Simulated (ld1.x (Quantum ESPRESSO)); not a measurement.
# Zinc: generating and testing a PAW potential

Task: generate the file, and judge it by its errors in other configurations, its logarithmic derivatives, its ghosts and its cutoff.

Method: ld1.x (Quantum ESPRESSO) 7.5, PBE, scalar-relativistic.

### Step 1. The design

The settings as typed:

* element: zinc (Zn, Z = 30)
* type: PAW
* frozen core: [Ne]
* valence charge: 20
* reference configuration: 3s2 3p6 3d10 4s1 4p0 (charge +1)
* partial waves: 3s (bound): rcut 1.00, rcutus 1.20 bohr; 4s (bound): rcut 1.00, rcutus 1.20 bohr; 3p (bound): rcut 1.00, rcutus 1.15 bohr; 4p (bound, empty): rcut 1.00, rcutus 1.15 bohr; 3d (bound): rcut 1.30, rcutus 1.45 bohr; 3d channel at -0.65 Ry: rcut 1.30, rcutus 1.45 bohr
* local potential: all-electron potential smoothed inside 1.00 bohr (lloc = -1)
* core correction: Bessel-smoothed model core, default radius (core density twice the valence density)
* augmentation charge: GAUSS, radius 0.85 bohr

The outer shells as boxes (Hund's rule for the drawing; the calculation is spin-unpolarised):

```
[Ne] core
3s [↑↓]
3p [↑↓][↑↓][↑↓]
3d [↑↓][↑↓][↑↓][↑↓][↑↓]
4s [↑ ]
4p [  ][  ][  ]
```

The nodes and maxima of the atom's own shells, from an earlier all-electron run, set the scale for the radii.

All-electron outer shells of the reference configuration (PBE, scalar-relativistic, ld1.x):

| shell | level (eV) | outermost node (bohr) | outermost maximum (bohr) |
| --- | --- | --- | --- |
| 2s | -1167.84 | 0.07 | 0.19 |
| 2p | -1013.55 | – | 0.15 |
| 3s | -138.90 | 0.28 | 0.59 |
| 3p | -93.08 | 0.25 | 0.59 |
| 3d | -19.76 | – | 0.57 |
| 4s | -14.00 | 0.84 | 1.99 |
| 4p | -7.78 | 0.91 | 2.55 |

### Step 2. The generation run

The input, Zn.in:

```
 &input
   title='Zn', zed=30., rel=1, dft='PBE', iswitch=3,
   config='[Ar] 3d10 4s1 4p0',
   nld=3, rlderiv=1.60, eminld=-12.0, emaxld=5.0, deld=0.04
 /
 &inputp
   pseudotype=3, lpaw=.true., tm=.true., lloc=-1, rcloc=1.00,
   nlcc=.true., new_core_ps=.true.,
   which_augfun='GAUSS', rmatch_augfun=0.85,
   file_pseudopw='Zn.UPF', file_wfcaegen='ae.wfc', file_wfcncgen='nc.wfc', file_beta='beta', file_chi='chi', file_wfcusgen='us.wfc'
 /
6
3S  1  0   2.00   0.00  1.00  1.20  0.0
4S  2  0   1.00   0.00  1.00  1.20  0.0
3P  2  1   6.00   0.00  1.00  1.15  0.0
4P  3  1   0.00   0.00  1.00  1.15  0.0
3D  3  2  10.00   0.00  1.30  1.45  0.0
3D  3  2   0.00  -0.65  1.30  1.45  0.0
 &test
   configts(1)='3s2 3p6 3d10 4s1 4p0'
 /
```

On the command line:

```
$ ld1.x < Zn.in > Zn.out
```

Output in Zn.out (without the banner and most projector matrices):

```text
     Program LD1 v.7.5
     --------------------------- All-electron run ----------------------------

     Zn
     scalar relativistic calculation

     atomic number is 30.00
     dft =PBE   lsd =0 sic =0 latt =0  beta=0.20 tr2=1.0E-14
     Exchange-correlation= PBE
                           (   1   4   3   4   0   0   0)
     mesh =1201 r(mesh) =  99.36527 a.u. xmin = -7.00 dx = 0.01250
     1 Ry =  13.60569312 eV, c = 137.03599908

     n l     nl                  e(Ry)          e(Ha)          e(eV)
     1 0     1S 1( 2.00)      -700.8427      -350.4213     -9535.4506
     2 0     2S 1( 2.00)       -85.8347       -42.9173     -1167.8400
     2 1     2P 1( 6.00)       -74.4948       -37.2474     -1013.5532
     3 0     3S 1( 2.00)       -10.2090        -5.1045      -138.8999
     3 1     3P 1( 6.00)        -6.8416        -3.4208       -93.0845
     3 2     3D 1(10.00)        -1.4523        -0.7262       -19.7601
     4 0     4S 1( 1.00)        -1.0288        -0.5144       -13.9976
     4 1     4P 1( 0.00)        -0.5716        -0.2858        -7.7776

     final scf error:  7.7E-15 reached in  33 iterations

     Etot =   -3591.314101 Ry,   -1795.657050 Ha,  -48862.317563 eV

     Ekin =    3648.525534 Ry,    1824.262767 Ha,   49640.718766 eV
     Encl =   -8633.944473 Ry,   -4316.972237 Ha, -117470.798947 eV
     Eh   =    1536.713277 Ry,     768.356639 Ha,   20908.049269 eV
     Exc  =    -142.608439 Ry,     -71.304219 Ha,   -1940.286651 eV

     normalization and overlap integrals

     s(1S/1S) =  1.000000  <r> =   0.0503  <r2> =    0.0034  r(max) =   0.0329
     s(2S/2S) =  1.000000  <r> =   0.2262  <r2> =    0.0604  r(max) =   0.1894
     s(2P/2P) =  1.000000  <r> =   0.1983  <r2> =    0.0482  r(max) =   0.1513
     s(3S/3S) =  1.000000  <r> =   0.6813  <r2> =    0.5366  r(max) =   0.5908
     s(3P/3P) =  1.000000  <r> =   0.7137  <r2> =    0.6021  r(max) =   0.5908
     s(3D/3D) =  1.000000  <r> =   0.8969  <r2> =    1.0766  r(max) =   0.5691
     s(4S/4S) =  1.000000  <r> =   2.4011  <r2> =    6.6447  r(max) =   1.9864
     s(4P/4P) =  1.000000  <r> =   3.1548  <r2> =   11.5875  r(max) =   2.5505

     ------------------------ End of All-electron run ------------------------

     --------------------- Generating PAW atomic setup --------------------

      Generating local potential from pseudized AE potential:
      Matching radius rcloc =   1.0000

      Local pseudo, rcloc= 0.999 Estimated cut-off energy=    24.56 Ry

      Computing core charge for nlcc:

       r > 0.31 : true rho core
      Core charge pseudized with two Bessel functions
      Integrated core pseudo-charge :   7.67
      Wfc-us  3S rcutus= 1.190  Estimated cut-off energy=    38.68 Ry
      Wfc-us  4S rcutus= 1.190  Estimated cut-off energy=    79.56 Ry
      Wfc-us  3P rcutus= 1.160  Estimated cut-off energy=    62.39 Ry
      Wfc-us  4P rcutus= 1.160  Estimated cut-off energy=   116.26 Ry
      Wfc-us  3D rcutus= 1.453  Estimated cut-off energy=    55.50 Ry
      Wfc-us  3D rcutus= 1.453  Estimated cut-off energy=    73.18 Ry

     Required augmentation: GAUSS   radius:    0.850000
     Message from routine us2paw:
     GAUSS augmentation functions are ususally harder than BESSEL; use BESSEL instead unless you have discontinuity in local potential

     Estimated PAW energy = -549.134515 Ryd

     The PAW screened D coefficients
     6.68998     5.43656     0.00000     0.00000     0.00000     0.00000
     5.43656     2.50630     0.00000     0.00000     0.00000     0.00000
     0.00000     0.00000    -2.93334     0.22419     0.00000     0.00000
     0.00000     0.00000     0.22419    -0.12465     0.00000     0.00000
     0.00000     0.00000     0.00000     0.00000    -1.93233    -0.99560
     0.00000     0.00000     0.00000     0.00000    -0.99560    -0.51844

     The PAW descreened D coefficients (US)
     5.07975    -0.56558     0.00000     0.00000     0.00000     0.00000
    -0.56558    -1.45796     0.00000     0.00000     0.00000     0.00000
     0.00000     0.00000     6.28317    -1.03162     0.00000     0.00000
     0.00000     0.00000    -1.03162    -1.36485     0.00000     0.00000
     0.00000     0.00000     0.00000     0.00000    16.57628     9.57613
     0.00000     0.00000     0.00000     0.00000     9.57613     5.55141

     ------------------- End of pseudopotential generation -------------------

     [... the all-electron block is printed once more ...]


     Computing logarithmic derivative in   1.59611
     Computing logarithmic derivative in   1.59611
     Computing the partial wave expansion
     R is outside the sphere for l=    0 j= 0.00
     R is outside the sphere for l=    0 j= 0.00
     R is outside the sphere for l=    1 j= 0.00
     R is outside the sphere for l=    1 j= 0.00
     R is outside the sphere for l=    2 j= 0.00
     R is outside the sphere for l=    2 j= 0.00

     ---------------------- Testing the pseudopotential ----------------------

     Zn
     scalar relativistic calculation

     atomic number is 30.00   valence charge is 20.00
     dft = SLA  PW   PBX  PBC   lsd =0 sic =0 latt =0  beta=0.20 tr2=1.0E-14
     mesh =1201 r(mesh) =  99.36527 xmin = -7.00 dx = 0.01250

     n l     nl             e AE (Ry)        e PS (Ry)    De AE-PS (Ry)
     1 0     3S   1( 2.00)      -10.20896      -10.20892       -0.00004
     2 1     3P   1( 6.00)       -6.84159       -6.84156       -0.00003
     3 2     3D   1(10.00)       -1.45234       -1.45232       -0.00002
     2 0     4S   1( 1.00)       -1.02881       -1.02880       -0.00001
     3 1     4P   1( 0.00)       -0.57164       -0.57163       -0.00001

     eps = 1.7E-16  iter =  6

     Etot =   -3591.314101 Ry,   -1795.657050 Ha,  -48862.317563 eV
     Etotps =  -549.134507 Ry,    -274.567253 Ha,   -7471.355582 eV

     Ekin =     501.709792 Ry,     250.854896 Ha,    6826.109471 eV
     Encl =   -1297.124353 Ry,    -648.562176 Ha,  -17648.275885 eV
     Ehrt =     388.888619 Ry,     194.444310 Ha,    5291.099211 eV
     Ecxc =    -142.608566 Ry,     -71.304283 Ha,   -1940.288379 eV
     (Ecc =     -48.500323 Ry,     -24.250162 Ha,    -659.880514 eV)

     ---------------------- End of pseudopotential test ----------------------
```

It took 2 s on 1 thread, shared host. This counts the later configuration tests of the new file too.

All-electron and pseudo partial waves u(r) = r·R(r), from the program's wave files:

```csv
r (bohr),3d AE,3d PS
0.072,0.0585,0.0012
0.145,0.2593,0.0093
0.217,0.5036,0.0300
0.290,0.7219,0.0679
0.362,0.8800,0.1234
0.435,0.9807,0.1965
0.507,1.0294,0.2815
0.580,1.0398,0.3745
0.652,1.0233,0.4661
0.725,0.9890,0.5512
0.798,0.9441,0.6219
0.870,0.8944,0.6728
0.942,0.8423,0.7023
1.015,0.7894,0.7106
1.088,0.7376,0.6993
1.160,0.6884,0.6733
1.232,0.6416,0.6374
1.305,0.5968,0.5963
1.378,0.5546,0.5547
1.450,0.5157,0.5157
1.522,0.4794,0.4794
1.595,0.4450,0.4450
1.668,0.4131,0.4131
1.740,0.3838,0.3838
1.812,0.3565,0.3565
1.885,0.3308,0.3308
```

### Step 3. Transferability test

The input, Zn.test.in:

```
 &input
   title='Zn', zed=30., rel=1, dft='PBE', iswitch=2,
   config='[Ar] 3d10 4s1 4p0'
 /
 &test
   file_pseudo='Zn.UPF', nconf=8,
   configts(1)='3s2 3p6 3d10 4s1 4p0',
   configts(2)='3s2 3p6 3d10 4s2 4p0',
   configts(3)='3s2 3p6 3d10 4s0 4p0',
   configts(4)='3s2 3p6 3d9 4s0 4p0',
   configts(5)='3s1 3p6 3d10 4s2 4p0',
   configts(6)='3s2 3p6 3d10 4s1 4p1',
   configts(7)='3s2 3p6 3d9 4s2 4p1',
   configts(8)='3s2 3p5 3d10 4s2 4p0'
 /
```

On the command line:

```
$ ld1.x < Zn.test.in > Zn.test.out
```

Zn.test.out, the pseudopotential blocks:

```text
     ---------------------- Testing the pseudopotential ----------------------

     Zn
     scalar relativistic calculation

     atomic number is 30.00   valence charge is 20.00
     dft =SLA  PW   PBX  PBC   lsd =0 sic =0 latt =0  beta=0.20 tr2=1.0E-14
     mesh =1201 r(mesh) =  99.36527 xmin = -7.00 dx = 0.01250

     n l     nl             e AE (Ry)        e PS (Ry)    De AE-PS (Ry)
     1 0     3S   1( 2.00)      -10.20896      -10.20892       -0.00004
     2 1     3P   1( 6.00)       -6.84159       -6.84156       -0.00003
     3 2     3D   1(10.00)       -1.45234       -1.45232       -0.00002
     2 0     4S   1( 1.00)       -1.02881       -1.02880       -0.00001
     3 1     4P   1( 0.00)       -0.57164       -0.57163       -0.00001

     eps = 1.7E-16  iter =  6

     Etot =   -3591.314101 Ry,   -1795.657050 Ha,  -48862.317563 eV
     Etotps =  -549.134507 Ry,    -274.567253 Ha,   -7471.355582 eV

     Ekin =     501.709792 Ry,     250.854896 Ha,    6826.109471 eV
     Encl =   -1297.124353 Ry,    -648.562176 Ha,  -17648.275885 eV
     Ehrt =     388.888619 Ry,     194.444310 Ha,    5291.099211 eV
     Ecxc =    -142.608566 Ry,     -71.304283 Ha,   -1940.288379 eV
     (Ecc =     -48.500323 Ry,     -24.250162 Ha,    -659.880514 eV)

     ---------------------- End of pseudopotential test ----------------------

     ---------------------- Testing the pseudopotential ----------------------

     Zn
     [...]
     n l     nl             e AE (Ry)        e PS (Ry)    De AE-PS (Ry)
     1 0     3S   1( 2.00)       -9.49837       -9.49868        0.00031
     2 1     3P   1( 6.00)       -6.12995       -6.13023        0.00028
     3 2     3D   1(10.00)       -0.74529       -0.74522       -0.00007
     2 0     4S   1( 2.00)       -0.43941       -0.43939       -0.00002
     3 1     4P   1( 0.00)       -0.08200       -0.08202        0.00002

     eps = 1.2E-15  iter = 13

     Etot =   -3592.040867 Ry,   -1796.020433 Ha,  -48872.205716 eV
     Etotps =  -549.861329 Ry,    -274.930665 Ha,   -7481.244504 eV
     dEtot_ae =      -0.726766 Ry
     dEtot_ps =      -0.726822 Ry,   Delta E=       0.000057 Ry

     [...]
     ---------------------- End of pseudopotential test ----------------------

     ---------------------- Testing the pseudopotential ----------------------

     Zn
     [...]
     n l     nl             e AE (Ry)        e PS (Ry)    De AE-PS (Ry)
     1 0     3S   1( 2.00)      -11.03312      -11.03269       -0.00042
     2 1     3P   1( 6.00)       -7.66650       -7.66613       -0.00037
     3 2     3D   1(10.00)       -2.26787       -2.26788        0.00001
     2 0     4S   1( 0.00)       -1.69262       -1.69267        0.00006
     3 1     4P   1( 0.00)       -1.15083       -1.15085        0.00002

     eps = 6.5E-15  iter = 12

     Etot =   -3589.958585 Ry,   -1794.979293 Ha,  -48843.874834 eV
     Etotps =  -547.778832 Ry,    -273.889416 Ha,   -7452.910685 eV
     dEtot_ae =       1.355516 Ry
     dEtot_ps =       1.355675 Ry,   Delta E=      -0.000159 Ry

     [...]
     ---------------------- End of pseudopotential test ----------------------

     ---------------------- Testing the pseudopotential ----------------------

     Zn
     [...]
     n l     nl             e AE (Ry)        e PS (Ry)    De AE-PS (Ry)
     1 0     3S   1( 2.00)      -12.57409      -12.57619        0.00210
     2 1     3P   1( 6.00)       -9.19206       -9.19422        0.00216
     3 2     3D   1( 9.00)       -3.72772       -3.72609       -0.00162
     2 0     4S   1( 0.00)       -2.61361       -2.61354       -0.00007
     3 1     4P   1( 0.00)       -1.95828       -1.96525        0.00698  !

     eps = 6.3E-17  iter = 13

     Etot =   -3586.979404 Ry,   -1793.489702 Ha,  -48803.341013 eV
     Etotps =  -544.800104 Ry,    -272.400052 Ha,   -7412.383026 eV
     dEtot_ae =       4.334696 Ry
     dEtot_ps =       4.334403 Ry,   Delta E=       0.000294 Ry

     [...]
     ---------------------- End of pseudopotential test ----------------------

     ---------------------- Testing the pseudopotential ----------------------

     Zn
     [...]
     n l     nl             e AE (Ry)        e PS (Ry)    De AE-PS (Ry)
     1 0     3S   1( 1.00)      -10.84800      -10.84909        0.00109
     2 1     3P   1( 6.00)       -7.46566       -7.46684        0.00119
     3 2     3D   1(10.00)       -2.00586       -2.00924        0.00338
     2 0     4S   1( 2.00)       -1.17466       -1.17440       -0.00026
     3 1     4P   1( 0.00)       -0.66209       -0.66217        0.00008

     eps = 6.0E-15  iter = 17

     Etot =   -3581.894532 Ry,   -1790.947266 Ha,  -48734.157799 eV
     Etotps =  -539.712174 Ry,    -269.856087 Ha,   -7343.158218 eV
     dEtot_ae =       9.419569 Ry
     dEtot_ps =       9.422332 Ry,   Delta E=      -0.002764 Ry

     [...]
     ---------------------- End of pseudopotential test ----------------------

     ---------------------- Testing the pseudopotential ----------------------

     Zn
     [...]
     n l     nl             e AE (Ry)        e PS (Ry)    De AE-PS (Ry)
     1 0     3S   1( 2.00)       -9.66343       -9.66373        0.00030
     2 1     3P   1( 6.00)       -6.29548       -6.29577        0.00028
     3 2     3D   1(10.00)       -0.90727       -0.90711       -0.00016
     2 0     4S   1( 1.00)       -0.54398       -0.54398       -0.00000
     3 1     4P   1( 1.00)       -0.15440       -0.15441        0.00002

     eps = 5.2E-15  iter = 11

     Etot =   -3591.667036 Ry,   -1795.833518 Ha,  -48867.119490 eV
     Etotps =  -549.487492 Ry,    -274.743746 Ha,   -7476.158193 eV
     dEtot_ae =      -0.352935 Ry
     dEtot_ps =      -0.352985 Ry,   Delta E=       0.000050 Ry

     [...]
     ---------------------- End of pseudopotential test ----------------------

     ---------------------- Testing the pseudopotential ----------------------

     Zn
     [...]
     n l     nl             e AE (Ry)        e PS (Ry)    De AE-PS (Ry)
     1 0     3S   1( 2.00)      -10.15994      -10.16039        0.00046
     2 1     3P   1( 6.00)       -6.77861       -6.77917        0.00056
     3 2     3D   1( 9.00)       -1.33743       -1.33264       -0.00479
     2 0     4S   1( 2.00)       -0.63629       -0.63531       -0.00098
     3 1     4P   1( 1.00)       -0.19071       -0.19117        0.00046

     eps = 6.3E-15  iter = 15

     Etot =   -3591.140966 Ry,   -1795.570483 Ha,  -48859.961944 eV
     Etotps =  -548.962973 Ry,    -274.481486 Ha,   -7469.021741 eV
     dEtot_ae =       0.173135 Ry
     dEtot_ps =       0.171534 Ry,   Delta E=       0.001601 Ry

     [...]
     ---------------------- End of pseudopotential test ----------------------

     ---------------------- Testing the pseudopotential ----------------------

     Zn
     [...]
     n l     nl             e AE (Ry)        e PS (Ry)    De AE-PS (Ry)
     1 0     3S   1( 2.00)      -10.83255      -10.83371        0.00116
     2 1     3P   1( 5.00)       -7.45107       -7.45238        0.00131
     3 2     3D   1(10.00)       -1.99155       -1.99440        0.00285
     2 0     4S   1( 2.00)       -1.17481       -1.17459       -0.00022
     3 1     4P   1( 0.00)       -0.66241       -0.66252        0.00010

     eps = 6.1E-15  iter = 13

     Etot =   -3585.276624 Ry,   -1792.638312 Ha,  -48780.173503 eV
     Etotps =  -543.093983 Ry,    -271.546991 Ha,   -7389.170067 eV
     dEtot_ae =       6.037477 Ry
     dEtot_ps =       6.040524 Ry,   Delta E=      -0.003047 Ry

     [...]
     ---------------------- End of pseudopotential test ----------------------
```

The tests as a table, with energies relative to 3s2 3p6 3d10 4s1 4p0.

| valence configuration | charge | ΔE all-electron (eV) | error AE − PS (meV) |
| --- | --- | --- | --- |
| 3s2 3p6 3d10 4s2 4p0 | 0 | -9.888 | +0.8 |
| 3s2 3p6 3d10 4s0 4p0 | +2 | 18.443 | -2.2 |
| 3s2 3p6 3d9 4s0 4p0 | +3 | 58.977 | +4.0 |
| 3s1 3p6 3d10 4s2 4p0 | +1 | 128.160 | -38 |
| 3s2 3p6 3d10 4s1 4p1 | 0 | -4.802 | +0.7 |
| 3s2 3p6 3d9 4s2 4p1 | 0 | 2.356 | +22 |
| 3s2 3p5 3d10 4s2 4p0 | +1 | 82.144 | -41 |

### Step 4. Scattering by logarithmic derivatives

Taken from the files of the generation run. The phase is arctan(r·u′/u) with u = r·R, unwrapped, with energies in Ry. A pole is an energy at which the radial function vanishes at the test radius. The pseudo phase is shifted by a multiple of π to meet the all-electron one at the reference energy. Levels narrower than the energy grid can be missing from the poles. Left out: p, where the overlap operator is not positive , so their phases aren't trusted. The last column is the largest difference on the grid between −1 and +1 Ry.

```tsv
channel	radius (bohr)	reference (Ry)	poles AE	poles PS	window around the reference with phases within 0.05 rad (Ry)	largest difference near zero (rad)
s	1.60	-1.03	-10.06	-10.06	the whole range	0.001
d	1.60	-1.45	-0.81	-0.81	below 4.5	0.000
```

Phases (rad) along the scan:

| E (Ry) | s AE | s PS | d AE | d PS |
| --- | --- | --- | --- | --- |
| -12.00 | 1.337 | 1.337 | 1.388 | 1.388 |
| -11.52 | 1.317 | 1.317 | 1.384 | 1.384 |
| -11.04 | 1.275 | 1.275 | 1.379 | 1.380 |
| -10.56 | 1.076 | 1.076 | 1.375 | 1.375 |
| -10.08 | -1.554 | -1.554 | 1.370 | 1.370 |
| -9.60 | -1.710 | -1.710 | 1.365 | 1.365 |
| -9.12 | -1.750 | -1.750 | 1.359 | 1.359 |
| -8.64 | -1.773 | -1.773 | 1.353 | 1.353 |
| -8.16 | -1.789 | -1.789 | 1.346 | 1.346 |
| -7.68 | -1.804 | -1.804 | 1.338 | 1.339 |
| -7.20 | -1.818 | -1.818 | 1.330 | 1.330 |
| -6.72 | -1.833 | -1.833 | 1.320 | 1.320 |
| -6.24 | -1.848 | -1.848 | 1.309 | 1.309 |
| -5.76 | -1.865 | -1.865 | 1.296 | 1.296 |
| -5.28 | -1.884 | -1.884 | 1.281 | 1.281 |
| -4.80 | -1.906 | -1.906 | 1.262 | 1.262 |
| -4.32 | -1.931 | -1.931 | 1.238 | 1.238 |
| -3.84 | -1.962 | -1.962 | 1.206 | 1.206 |
| -3.36 | -1.999 | -1.999 | 1.159 | 1.159 |
| -2.88 | -2.045 | -2.045 | 1.081 | 1.081 |
| -2.40 | -2.104 | -2.104 | 0.917 | 0.917 |
| -1.92 | -2.183 | -2.183 | 0.359 | 0.359 |
| -1.44 | -2.291 | -2.291 | -1.043 | -1.043 |
| -0.96 | -2.446 | -2.446 | -1.509 | -1.509 |
| -0.48 | -2.672 | -2.672 | -1.664 | -1.664 |
| 0.00 | -2.990 | -2.990 | -1.749 | -1.749 |
| 0.48 | -3.372 | -3.371 | -1.811 | -1.812 |
| 0.96 | -3.725 | -3.724 | -1.868 | -1.868 |
| 1.44 | -3.989 | -3.988 | -1.925 | -1.925 |
| 1.92 | -4.171 | -4.170 | -1.992 | -1.991 |
| 2.40 | -4.298 | -4.296 | -2.073 | -2.071 |
| 2.88 | -4.388 | -4.387 | -2.183 | -2.178 |
| 3.36 | -4.455 | -4.454 | -2.338 | -2.328 |
| 3.84 | -4.507 | -4.505 | -2.571 | -2.550 |
| 4.32 | -4.548 | -4.547 | -2.914 | -2.873 |
| 4.80 | -4.582 | -4.580 | -3.342 | -3.282 |

### Step 5. Plane-wave convergence, by spherical Bessel functions

This step uses the generator's waves and projectors in a separate script. Basis: spherical Bessel functions vanishing at 20 bohr, q² up to the cutoff; potential fixed at the reference.

No cutoffs are read. The overlap operator is not positive in p (lowest eigenvalue -0.420), so the test is not defined there. The ghost test is not conclusive.

### Step 6. Results

```
                                                quantity                              value
                                                 cutoffs                     not determined
                                            bound ghosts                     not determined
                            largest test error (AE − PS)  -41 meV, for 3s2 3p5 3d10 4s2 4p0
largest phase difference near zero energy, channels read                          0.001 rad
         lowest eigenvalue of the overlap (Bessel basis)                         -0.420 (p)
```

**Reading.** The overlap operator is not positive definite in p, so a plane-wave run would break down once the basis is large enough. By total energies transferability is fair: the largest error is 41 meV on 82.1 eV, for 3s2 3p5 3d10 4s2 4p0. That test lies far up in energy; among those under 40 eV, nearer to bonding, the largest error is 22 meV. No cutoffs are read. Ghosts could not be judged. Near zero energy the phases of the channels with partial waves that could be evaluated agree within 0.001 rad.
